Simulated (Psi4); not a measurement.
# CI4 (tetraiodomethane): PBE0/def2-SVP (core potential)

Aim: the vertical singlet–triplet gap of CI4 (tetraiodomethane) at PBE0/def2-SVP (core potential), from 2 runs. 

Program for the calculation: Psi4 1.11.

7 further runs of the same task are left out: 6 that didn't finish, 1 set aside as unsound or not needed. Runs told in other sessions of the task aren't counted.

**1. The system as given**

The species is CI4 (5 atoms), meant as a singlet with charge 0. SMILES: `IC(I)(I)I`. The shape is that of a PBE0-D4/def2-TZVP optimisation.

Bond lengths: I1–C2 2.148 Å, C2–I3 2.148 Å, C2–I4 2.148 Å, C2–I5 2.148 Å. Angles: I1–C2–I3 109.5°, I1–C2–I4 109.5°, I1–C2–I5 109.5°, I3–C2–I4 109.5°, I3–C2–I5 109.5°, I4–C2–I5 109.5°.

**2. Energy and forces at PBE0/def2-SVP (core potential)**

File job.in:

```
memory 2.2 GB

molecule m {
  0 1
  I     -1.000650    -0.059800     1.900250
  C      0.000000     0.000000     0.000000
  I      1.661290    -1.362150     0.022250
  I     -1.373160    -0.570520    -1.550730
  I      0.712530     1.992460    -0.371770
  symmetry c1
  no_reorient
  no_com
}

set puream true
set e_convergence 1e-09
set d_convergence 1e-08
set scf_type pk
set dft_radial_points 99
set dft_spherical_points 590

e_tot = gradient("pbe0/def2-SVP")
```

The run is started by

```sh
$ psi4 job.in job.out -n 1
```

job.out:

```text
[...]
    !!!  WARNING: ECP capability is in beta. Please check occupations closely.  !!!
[...]
  Running in c1 symmetry.
[...]
  Nuclear repulsion =  713.402436316913622
[...]
  Multiplicity = 1
[...]
  Nalpha       = 53
  Nbeta        = 53
[...]
    Number of basis functions: 118
[...]
   @RKS iter   1: -1228.54139027834140   -1.06501e+01   6.04318e-03 DIIS/ADIIS
[...]
   @RKS iter  11: -1228.83958197828792   -1.81899e-12   2.56760e-09 DIIS
[...]
    Orbital Energies [Eh]
    ---------------------
    Doubly Occupied:
       1A    -10.411484     2A     -6.922026     3A     -6.922026
       4A     -6.922025     5A     -6.922025     6A     -4.941789
       7A     -4.941788     8A     -4.941788     9A     -4.941786
      10A     -4.923524    11A     -4.923524    12A     -4.923524
      13A     -4.923523    14A     -4.923523    15A     -4.923522
      16A     -4.923522    17A     -4.923522    18A     -1.968403
      19A     -1.968118    20A     -1.968117    21A     -1.968117
      22A     -1.962561    23A     -1.962561    24A     -1.962558
      25A     -1.962558    26A     -1.962557    27A     -1.962415
      28A     -1.962415    29A     -1.962414    30A     -1.946900
      31A     -1.946900    32A     -1.946900    33A     -1.946894
      34A     -1.946894    35A     -1.946871    36A     -1.946871
[...]
  @RKS Final Energy: -1228.83958197828792
   => Energetics <=
    Nuclear Repulsion Energy =            713.4024363169136222
    One-Electron Energy =               -3547.0286055545279851
    Two-Electron Energy =                1676.6690544680652692
    DFT Exchange-Correlation Energy =     -71.8824672087389729
    Empirical Dispersion Energy =           0.0000000000000000
    VV10 Nonlocal Energy =                  0.0000000000000000
    Total Energy =                      -1228.8395819782879244
[...]
 Multipole Moments:
 ------------------------------------------------------------------------------------
     Multipole            Electronic (a.u.)      Nuclear  (a.u.)        Total (a.u.)
 ------------------------------------------------------------------------------------
 L = 1.  Multiply by 2.5417464519 to convert [e a0] to [Debye]
 Dipole X            :         -0.0004741            0.0004724           -0.0000017
 Dipole Y            :          0.0004817           -0.0004724            0.0000093
 Dipole Z            :          0.0000016           -0.0000000            0.0000016
 Magnitude           :                                                    0.0000096
[...]
  -Total Gradient:
     Atom            X                  Y                   Z
    ------   -----------------  -----------------  -----------------
       1        0.003227469277     0.000190502899    -0.006135235967
       2        0.000003469924     0.000000128061    -0.000001109902
       3       -0.005366940870     0.004400477673    -0.000072165520
       4        0.004434854070     0.001843650960     0.005008137407
       5       -0.002298016028    -0.006433003174     0.001198495540
[...]
```

It took 35 s on 1 thread of Intel Xeon 6975P-C (Granite Rapids), shared host; peak memory 0.68 GiB.

**3. The triplet: a single-point energy at UPBE0/def2-SVP (core potential)**

File ci4.py:

```python
import psi4

psi4.set_memory(2200000000)
psi4.set_num_threads(1)
psi4.core.set_output_file('run.log', False)

molecule = psi4.geometry("""
0 3
I     -1.89095445    -0.11300562     3.59095207
C      0.00000000     0.00000000     0.00000000
I      3.13938311    -2.57409044     0.04204641
I     -2.59489633    -1.07812655    -2.93045499
I      1.34648656     3.76520371    -0.70254348
units au
symmetry c1
no_reorient
no_com
""")

psi4.set_options({
    'basis': 'def2-SVP',
    'reference': 'uks',
    'puream': True,
    'e_convergence': 1e-09,
    'd_convergence': 1e-08,
    'scf_type': 'pk',
    'dft_radial_points': 99,
    'dft_spherical_points': 590,
    'maxiter': 100,
})

e_tot, wfn = psi4.energy("PBE0", molecule=molecule, return_wfn=True)
psi4.oeprop(wfn, "QUADRUPOLE", "MULLIKEN_CHARGES", "WIBERG_LOWDIN_INDICES", title="PBE0")
print(f'PBE0 energy: {e_tot:.10f} Eh')
```

The run is started by

```sh
$ python ci4.py
```

run.log, shortened:

```text
[...]
  Running in c1 symmetry.
[...]
  Nuclear repulsion =  713.402436711718792
[...]
  Multiplicity = 3
[...]
  Nalpha       = 54
  Nbeta        = 52
[...]
    Number of basis functions: 118
[...]
   @UKS iter   1: -1228.39746368625310   -1.05358e+01   6.39536e-03 DIIS/ADIIS
[...]
   @UKS iter  39: -1228.74617996612005   -2.52385e-11   5.56132e-09 DIIS
[...]
   @S^2 Observed:                2.003185367E+00
[...]
  @UKS Final Energy: -1228.74617996612005
   => Energetics <=
    Nuclear Repulsion Energy =            713.4024367117187921
    One-Electron Energy =               -3546.6506642680765253
    Two-Electron Energy =                1676.3824309549252121
    DFT Exchange-Correlation Energy =     -71.8803833646873471
    Empirical Dispersion Energy =           0.0000000000000000
    VV10 Nonlocal Energy =                  0.0000000000000000
    Total Energy =                      -1228.7461799661200530
  UHF NO Occupations:
  HONO-2 :   52  A 1.9997032
  HONO-1 :   53  A 1.0000000
[...]
 Multipole Moments:
 ------------------------------------------------------------------------------------
     Multipole            Electronic (a.u.)      Nuclear  (a.u.)        Total (a.u.)
 ------------------------------------------------------------------------------------
 L = 1.  Multiply by 2.5417464519 to convert [e a0] to [Debye]
 Dipole X            :         -0.0004593            0.0004722            0.0000129
 Dipole Y            :          0.0004783           -0.0004725            0.0000058
 Dipole Z            :         -0.0000013            0.0000002           -0.0000011
 Magnitude           :                                                    0.0000142
 L = 2.  Multiply by 1.3450342976 to convert [e a0^2] to [Debye ang]
 Quadrupole XX       :       -631.4306987          549.4487016          -81.9819971
 Quadrupole XY       :          0.1111078            0.0013812            0.1124890
[...]
  Mulliken Charges: (a.u.)
   Center  Symbol    Alpha    Beta     Spin     Total
       1     I    12.66722 12.17934  0.48788  0.15344
       2     C     3.33111  3.28266  0.04845 -0.61376
       3     I    12.66723 12.17933  0.48790  0.15344
       4     I    12.66722 12.17934  0.48788  0.15344
       5     I    12.66722 12.17933  0.48789  0.15344
   Total alpha = 54.00000, Total beta = 52.00000, Total charge = -0.00000
  Wiberg Bond Indices using Orthogonal Lowdin Orbitals:
  Total Bond Index:
[...]
```

The script printed:

```text
PBE0 energy: -1228.7461799661 Eh
```

It took 44 s on 1 thread of Intel Xeon 6975P-C (Granite Rapids), shared host; peak memory 0.68 GiB.

**4. What came out**

Level: PBE0/def2-SVP (core potential).

| quantity | value |
| --- | --- |
| singlet: total energy | -1228.83958 Eh |
| singlet: dipole moment | 0.00 D |
| singlet: HOMO energy | -7.24 eV |
| singlet: LUMO energy | -3.28 eV |
| singlet: HOMO–LUMO gap | 3.96 eV |
| singlet: largest force on an atom | 0.357 eV/Å |
| triplet: total energy | -1228.74618 Eh |
| triplet: dipole moment | 0.00 D |
| triplet: HOMO energy (highest over α and β) | -4.83 eV |
| triplet: ⟨S²⟩ | 2.003 |
| vertical energy of the triplet above the singlet | 2.542 eV |

In words: At this shape the triplet lies 2.54 eV (245 kJ/mol) above the singlet. The largest force (singlet) is 0.36 eV/Å: the shape isn't a stationary point for this species at this level. Mulliken charges (triplet) run from -0.61 on C2 to +0.15 on I1.
